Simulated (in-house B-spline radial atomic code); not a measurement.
# At⁴⁺: ionisation energy by several methods

How far do functionals differ on the ionisation energy of At⁴⁺? Each run solves At⁴⁺ and then the next ion ([Xe] 4f14 5d10 6s2).

Method: non-relativistic, several functionals, spin-polarised; spherical all-electron atom at the radial basis limit. Code: in-house B-spline radial atomic code version 1.

## 1. The system

```
element       : astatine (Z = 85)
charge        : +4
electrons     : 81
configuration : [Xe] 4f14 5d10 6s2 6p1
nucleus       : point
```

The outer shells:

[Xe] 4f14 5d10 6s2 6p1
```
[Xe] core
4f [↑↓][↑↓][↑↓][↑↓][↑↓][↑↓][↑↓]
5d [↑↓][↑↓][↑↓][↑↓][↑↓]
6s [↑↓]
6p [↑ ][  ][  ]
```

Where spins are not typed, each open shell is filled with up spins first.

## 2. r2SCAN, a meta-GGA

The run's settings:

```ini
Z = 85
electrons = 81.0
configuration = [Xe] 4f14 5d10 6s2 6p1
hamiltonian = nr
method = r2scan
spin_polarised = True
```

Main fields of the result record, rounded:

```text
status: converged
scf [iteration, energy, orbital gradient]:
  - [1, -21267.8778252, 0.182]
  - [2, -21267.8907874, 0.0032]
  - [3, -21267.8908264, 0.00119]
  - [4, -21267.8908293, 0.000556]
  - [5, -21267.8908303, 4.61e-05]
  - [6, -21267.8908303, 1.26e-05]
  - [7, -21267.8908303, 4.17e-06]
  - [8, -21267.8908303, 7.78e-07]
energy [hartree]: {"total": -21267.8908303, "kinetic": 21263.276737, "nuclear": -50437.0519956, "coulomb": 8289.31945354, "xc": -383.435025273}
orbitals [hartree, bohr; first row names the columns]:
  - ["name", "occ", "eps", "<r>", "<r^2>", "<1/r>", "r_max", "density_at_nucleus", "spin_orbit_zeta"]
  - ["1s up", 1.0, -3134.3245, 0.017803, 0.00042349, 84.438, 0.011818, 192930.0, "-"]
  - ["1s down", 1.0, -3134.323, 0.017803, 0.00042349, 84.438, 0.011818, 192930.0, "-"]
  - ["2s up", 1.0, -535.2691, 0.07474, 0.0065452, 19.959, 0.064065, 21538.0, "-"]
  - ["2s down", 1.0, -535.26903, 0.07474, 0.0065451, 19.959, 0.064065, 21538.0, "-"]
  - ["2p up", 3.0, -516.05879, 0.063109, 0.0048193, 19.986, 0.049662, "-", 48.417]
  - ["2p down", 3.0, -516.05792, 0.063109, 0.0048193, 19.986, 0.049662, "-", 48.417]
  - ["3s up", 1.0, -131.39612, 0.18725, 0.039944, 7.8044, 0.17404, 4915.5, "-"]
  - ["3s down", 1.0, -131.39583, 0.18725, 0.039944, 7.8043, 0.17404, 4915.5, "-"]
  - ["3p up", 3.0, -122.19625, 0.17806, 0.036633, 7.7547, 0.16344, "-", 10.737]
  - ["3p down", 3.0, -122.19557, 0.17806, 0.036633, 7.7547, 0.16344, "-", 10.737]
  - ["3d up", 5.0, -105.04839, 0.15499, 0.028, 7.6873, 0.1281, "-", 1.7536]
  - ["3d down", 5.0, -105.04765, 0.15499, 0.028, 7.6873, 0.1281, "-", 1.7536]
  - ["4s up", 1.0, -31.831773, 0.40576, 0.18525, 3.4705, 0.38393, 1264.9, "-"]
  - ["4s down", 1.0, -31.830579, 0.40576, 0.18524, 3.4705, 0.38393, 1264.8, "-"]
  - ["4p up", 3.0, -27.696272, 0.4075, 0.18816, 3.3836, 0.38188, "-", 2.6382]
  - ["4p down", 3.0, -27.69488, 0.40749, 0.18815, 3.3836, 0.38188, "-", 2.6381]
  - ["4d up", 5.0, -20.053905, 0.40913, 0.19254, 3.2125, 0.37184, "-", 0.38481]
  - ["4d down", 5.0, -20.052364, 0.40911, 0.19252, 3.2126, 0.37184, "-", 0.38483]
  - ["5s up", 1.0, -7.1005983, 0.88093, 0.86687, 1.5175, 0.82075, 279.13, "-"]
  - ["5s down", 1.0, -7.096957, 0.88118, 0.86725, 1.5168, 0.82099, 278.79, "-"]
  - ["5p up", 3.0, -5.6357385, 0.93343, 0.97829, 1.4197, 0.85633, "-", 0.53008]
  - ["5p down", 3.0, -5.6324304, 0.93338, 0.97784, 1.4193, 0.85661, "-", 0.52959]
  - ["4f up", 7.0, -9.6572605, 0.40952, 0.19823, 2.927, 0.32444, "-", 0.071559]
  - ["4f down", 7.0, -9.65557, 0.40949, 0.19818, 2.9272, 0.32444, "-", 0.071569]
  - ["5d up", 5.0, -3.1789127, 1.0959, 1.3705, 1.1914, 0.95701, "-", 0.058163]
  - ["5d down", 5.0, -3.1731247, 1.0925, 1.3601, 1.1939, 0.9571, "-", 0.058374]
  - ["6s up", 1.0, -1.9255766, 2.0169, 4.5147, 0.63174, 1.8607, 49.553, "-"]
  - ["6s down", 1.0, -1.8711036, 2.0024, 4.4556, 0.63869, 1.8495, 51.293, "-"]
  - ["6p up", 1.0, -1.537074, 2.2332, 5.539, 0.56681, 2.0519, "-", 0.085114]
sum_r [bohr^k]: {"-1": 593.3771, "1": 41.19438, "2": 42.58713}
density_at_nucleus [bohr^-3]: 441956.5
spin_density_at_nucleus [bohr^-3]: -1.390547
mass_velocity [hartree]: -4461.567
darwin [hartree]: 3142.31
radius_at_0.001 [bohr]: 3.614
radius_enclosing [bohr]: {"0.5": 0.3472, "0.9": 1.154, "0.99": 2.463}
slater [hartree]:
  F0(6s up,6s up): 0.4456
  F0(6s up,6s down): 0.44716
  F0(6s up,6p up): 0.42183
  G1(6s up,6p up): 0.29105
  F0(6s down,6s down): 0.44874
  F0(6s down,6p up): 0.42306
  F0(6p up,6p up): 0.40256
  F2(6p up,6p up): 0.22394
ionisation_energy [hartree]: 1.69984314
```

It took 0.37 s on 1 thread, shared host.

The run also solves the next ion with the same method; the record keeps the difference, ionisation_energy. radius_at_0.001 is where the density falls to 0.001 electrons per bohr³. Meta-GGA runs start from a PBE run whose iterations are not counted.

Radial density 4πr²n(r) and radial functions P(r) = rR(r):

```tsv
r (bohr)	4πr²n	6s down	6p up
0.00173	12.39	0.0378	0.0016
0.00269	25.45	0.0539	0.0037
0.00419	47.90	0.0730	0.0083
0.00653	78.51	0.0901	0.0183
0.0102	104.8	0.0932	0.0380
0.0158	108.1	0.0624	0.0709
0.0246	101.7	-0.0195	0.1133
0.0384	132.4	-0.1256	0.1336
0.0598	154.0	-0.1353	0.0647
0.0931	130.1	0.0589	-0.1090
0.145	147.6	0.2158	-0.1764
0.226	93.73	-0.0822	0.0986
0.352	104.8	-0.2848	0.2507
0.548	45.67	0.2665	-0.2069
0.853	27.78	0.3413	-0.3630
1.33	11.32	-0.5336	0.3458
2.07	2.810	-0.8189	0.8044
3.22	0.3903	-0.3130	0.4245
5.02	0.004691	-0.0276	0.0564
7.82	1.606e-06	-0.0003	0.0012
```

On the record's full grid the radial density has clear maxima near r = 0.013, 0.060, 0.14, 0.35 bohr.

X-ray form factor of the spherical density:

```tsv
sinθ/λ (1/Å)	f (electrons)
0	81.000
0.1	78.075
0.2	71.245
0.3	63.599
0.4	56.572
0.6	45.335
0.8	37.387
1	31.301
1.4	22.108
1.8	16.710
2.5	12.433
4	6.664
6	4.025
```

## 3. exchange-only LDA

Changes to the settings of step 2:

```diff
@@ -4,3 +4,3 @@
 hamiltonian = nr
-method = r2scan
+method = lda,
 spin_polarised = True
```

From the record:

```text
status: converged
iterations: 10
energy [hartree]: {"total": -21249.3899885, "kinetic": 21249.3899834, "nuclear": -50420.4490224, "coulomb": 8286.42930864, "xc": -364.760258179}
orbitals [hartree, bohr; first row names the columns]:
  - ["name", "occ", "eps", "<r>"]
  - ["1s up", 1.0, -3128.8113, 0.01781]
  - ["1s down", 1.0, -3128.8103, 0.01781]
  - ["2s up", 1.0, -533.2526, 0.074775]
  - ["2s down", 1.0, -533.25217, 0.074775]
  - ["2p up", 3.0, -514.47773, 0.063106]
  - ["2p down", 3.0, -514.47703, 0.063106]
  - ["3s up", 1.0, -130.47849, 0.18751]
  - ["3s down", 1.0, -130.47789, 0.18751]
  - ["3p up", 3.0, -121.43759, 0.17818]
  - ["3p down", 3.0, -121.43691, 0.17818]
  - ["3d up", 5.0, -104.50183, 0.15496]
  - ["3d down", 5.0, -104.50121, 0.15496]
  - ["4s up", 1.0, -31.256111, 0.40701]
  - ["4s down", 1.0, -31.255007, 0.40701]
  - ["4p up", 3.0, -27.224914, 0.40842]
  - ["4p down", 3.0, -27.22375, 0.40842]
  - ["4d up", 5.0, -19.741887, 0.40955]
  - ["4d down", 5.0, -19.74068, 0.40954]
  - ["5s up", 1.0, -6.8968231, 0.87954]
  - ["5s down", 1.0, -6.893491, 0.87925]
  - ["5p up", 3.0, -5.4691109, 0.93267]
  - ["5p down", 3.0, -5.4651384, 0.93201]
  - ["4f up", 7.0, -9.5105733, 0.4096]
  - ["4f down", 7.0, -9.5093114, 0.40957]
  - ["5d up", 5.0, -3.0788026, 1.0992]
  - ["5d down", 5.0, -3.0709476, 1.0956]
  - ["6s up", 1.0, -1.8751077, 2.0103]
  - ["6s down", 1.0, -1.8329362, 2.0004]
  - ["6p up", 1.0, -1.502773, 2.2443]
sum_r [bohr^k]: {"-1": 593.1818, "1": 41.23361, "2": 42.70846}
ionisation_energy [hartree]: 1.6749408
```

Run time: 0.19 s. Hardware: 1 thread, shared host.

## 4. RPBE, a GGA

Changes to the settings of step 3:

```diff
@@ -4,3 +4,3 @@
 hamiltonian = nr
-method = lda,
+method = rpbe,pbe
 spin_polarised = True
```

From the record:

```text
status: converged
iterations: 10
energy [hartree]: {"total": -21267.6858528, "kinetic": 21263.0589029, "nuclear": -50437.6475542, "coulomb": 8290.11117794, "xc": -383.208379511}
orbitals [hartree, bohr; first row names the columns]:
  - ["name", "occ", "eps", "<r>"]
  - ["1s up", 1.0, -3131.0466, 0.0178]
  - ["1s down", 1.0, -3131.0457, 0.0178]
  - ["2s up", 1.0, -533.62853, 0.074742]
  - ["2s down", 1.0, -533.62822, 0.074742]
  - ["2p up", 3.0, -514.67882, 0.063095]
  - ["2p down", 3.0, -514.67811, 0.063095]
  - ["3s up", 1.0, -130.62297, 0.18738]
  - ["3s down", 1.0, -130.62247, 0.18738]
  - ["3p up", 3.0, -121.53538, 0.17811]
  - ["3p down", 3.0, -121.53473, 0.17811]
  - ["3d up", 5.0, -104.5832, 0.15493]
  - ["3d down", 5.0, -104.5826, 0.15493]
  - ["4s up", 1.0, -31.381525, 0.40646]
  - ["4s down", 1.0, -31.380549, 0.40646]
  - ["4p up", 3.0, -27.327919, 0.40798]
  - ["4p down", 3.0, -27.326853, 0.40797]
  - ["4d up", 5.0, -19.822625, 0.4092]
  - ["4d down", 5.0, -19.821489, 0.40919]
  - ["5s up", 1.0, -6.9656976, 0.87979]
  - ["5s down", 1.0, -6.9629292, 0.87965]
  - ["5p up", 3.0, -5.5347794, 0.93255]
  - ["5p down", 3.0, -5.5317366, 0.93207]
  - ["4f up", 7.0, -9.5711087, 0.40936]
  - ["4f down", 7.0, -9.5698825, 0.40933]
  - ["5d up", 5.0, -3.1390701, 1.096]
  - ["5d down", 5.0, -3.1328265, 1.0926]
  - ["6s up", 1.0, -1.9043646, 2.0045]
  - ["6s down", 1.0, -1.8644089, 2.003]
  - ["6p up", 1.0, -1.5297816, 2.2382]
sum_r [bohr^k]: {"-1": 593.3841, "1": 41.1822, "2": 42.55784}
ionisation_energy [hartree]: 1.69940422
```

Run time: 0.21 s. Hardware: 1 thread, shared host.

## 5. SCAN, a meta-GGA

Changes to the settings of step 4:

```diff
@@ -4,3 +4,3 @@
 hamiltonian = nr
-method = rpbe,pbe
+method = scan,scan
 spin_polarised = True
```

From the record:

```text
status: converged
iterations: 9
energy [hartree]: {"total": -21268.7807661, "kinetic": 21264.2003943, "nuclear": -50438.6473594, "coulomb": 8290.00743955, "xc": -384.341240625}
orbitals [hartree, bohr; first row names the columns]:
  - ["name", "occ", "eps", "<r>"]
  - ["1s up", 1.0, -3134.2618, 0.017802]
  - ["1s down", 1.0, -3134.2608, 0.017802]
  - ["2s up", 1.0, -535.04212, 0.074707]
  - ["2s down", 1.0, -535.04171, 0.074707]
  - ["2p up", 3.0, -515.89384, 0.063087]
  - ["2p down", 3.0, -515.89308, 0.063087]
  - ["3s up", 1.0, -131.4486, 0.18721]
  - ["3s down", 1.0, -131.44797, 0.18721]
  - ["3p up", 3.0, -122.18894, 0.17809]
  - ["3p down", 3.0, -122.18795, 0.17809]
  - ["3d up", 5.0, -104.95096, 0.15507]
  - ["3d down", 5.0, -104.94989, 0.15507]
  - ["4s up", 1.0, -31.84582, 0.40567]
  - ["4s down", 1.0, -31.844972, 0.40567]
  - ["4p up", 3.0, -27.688554, 0.40755]
  - ["4p down", 3.0, -27.687435, 0.40755]
  - ["4d up", 5.0, -20.032727, 0.40928]
  - ["4d down", 5.0, -20.031314, 0.40926]
  - ["5s up", 1.0, -7.1075088, 0.88016]
  - ["5s down", 1.0, -7.1057192, 0.8804]
  - ["5p up", 3.0, -5.6364787, 0.93292]
  - ["5p down", 3.0, -5.6345407, 0.93266]
  - ["4f up", 7.0, -9.6562048, 0.40945]
  - ["4f down", 7.0, -9.6544777, 0.40941]
  - ["5d up", 5.0, -3.1761597, 1.0967]
  - ["5d down", 5.0, -3.1694636, 1.093]
  - ["6s up", 1.0, -1.9291011, 2.0083]
  - ["6s down", 1.0, -1.8815515, 1.9963]
  - ["6p up", 1.0, -1.5389291, 2.2277]
sum_r [bohr^k]: {"-1": 593.3959, "1": 41.17672, "2": 42.5109}
ionisation_energy [hartree]: 1.70505416
```

It took 0.38 s on 1 thread, shared host.

## 6. LDA (VWN5)

Changes to the settings of step 5:

```diff
@@ -4,3 +4,3 @@
 hamiltonian = nr
-method = scan,scan
+method = lda,vwn
 spin_polarised = True
```

From the record:

```text
status: converged
iterations: 10
energy [hartree]: {"total": -21258.109364, "kinetic": 21251.629669, "nuclear": -50425.3832653, "coulomb": 8289.19454324, "xc": -373.550310919}
orbitals [hartree, bohr; first row names the columns]:
  - ["name", "occ", "eps", "<r>"]
  - ["1s up", 1.0, -3128.9355, 0.017809]
  - ["1s down", 1.0, -3128.9345, 0.017809]
  - ["2s up", 1.0, -533.35436, 0.074775]
  - ["2s down", 1.0, -533.35387, 0.074775]
  - ["2p up", 3.0, -514.58167, 0.063105]
  - ["2p down", 3.0, -514.58091, 0.063105]
  - ["3s up", 1.0, -130.56796, 0.18751]
  - ["3s down", 1.0, -130.56733, 0.18751]
  - ["3p up", 3.0, -121.52781, 0.17818]
  - ["3p down", 3.0, -121.52709, 0.17818]
  - ["3d up", 5.0, -104.59333, 0.15496]
  - ["3d down", 5.0, -104.59266, 0.15496]
  - ["4s up", 1.0, -31.338303, 0.40698]
  - ["4s down", 1.0, -31.337182, 0.40697]
  - ["4p up", 3.0, -27.307051, 0.40838]
  - ["4p down", 3.0, -27.305869, 0.40837]
  - ["4d up", 5.0, -19.823786, 0.40949]
  - ["4d down", 5.0, -19.822558, 0.40948]
  - ["5s up", 1.0, -6.9682662, 0.87914]
  - ["5s down", 1.0, -6.9651082, 0.87893]
  - ["5p up", 3.0, -5.5396851, 0.93203]
  - ["5p down", 3.0, -5.5360657, 0.93154]
  - ["4f up", 7.0, -9.5918311, 0.40947]
  - ["4f down", 7.0, -9.5905498, 0.40945]
  - ["5d up", 5.0, -3.1462624, 1.097]
  - ["5d down", 5.0, -3.1398128, 1.0944]
  - ["6s up", 1.0, -1.9229826, 1.9986]
  - ["6s down", 1.0, -1.8930955, 1.9946]
  - ["6p up", 1.0, -1.5461593, 2.2265]
sum_r [bohr^k]: {"-1": 593.2398, "1": 41.17429, "2": 42.47741}
ionisation_energy [hartree]: 1.72109232
```

Run time: 0.3 s. Hardware: 1 thread, shared host.

## 7. Results

| method | rung | total energy (hartree) | ΔSCF (eV) | −ε highest (eV) | ΔSCF less tabulated (eV) |
| --- | --- | --- | --- | --- | --- |
| exchange-only LDA | LDA | -21249.3900 | 45.577 | 40.893 (6p up) | -4.813 |
| LDA (VWN5) | LDA | -21258.1094 | 46.833 | 42.073 (6p up) | -3.557 |
| RPBE | GGA | -21267.6859 | 46.243 | 41.627 (6p up) | -4.147 |
| r2SCAN | meta-GGA | -21267.8908 | 46.255 | 41.826 (6p up) | -4.135 |
| SCAN | meta-GGA | -21268.7808 | 46.397 | 41.876 (6p up) | -3.993 |

The tabulated ionisation energy is 50.39 eV (semi-empirical; NIST Atomic Spectra Database). LDA (VWN5) comes nearest (-3.557 eV) and exchange-only LDA is farthest (-4.813 eV, 9.6 %). Mean absolute error by rung (exchange-only levels left out): LDA 3.56 eV, GGA 4.15 eV, meta-GGA 4.06 eV. All methods miss on the same side by much the same amount, which points to something that they share. These runs lack relativity altogether, which can outweigh the gaps between the methods, so the nearest may be so by luck. These runs leave out relativity, which matters at this nuclear charge. Open shells are averaged (over orientations, and over spins where the run is restricted), while tables refer to the lowest levels. For the semilocal functionals minus the highest level recovers only 90 % of their own ΔSCF value, a mark of self-interaction.

What each method cost (CPU seconds, one thread, shared host; runs marked * also made radial tables):

| method | CPU time | miss (eV) |
| --- | --- | --- |
| exchange-only LDA | 0.19 s | -4.813 |
| RPBE | 0.21 s | -4.147 |
| LDA (VWN5) | 0.3 s | -3.557 |
| r2SCAN* | 0.37 s | -4.135 |
| SCAN | 0.38 s | -3.993 |
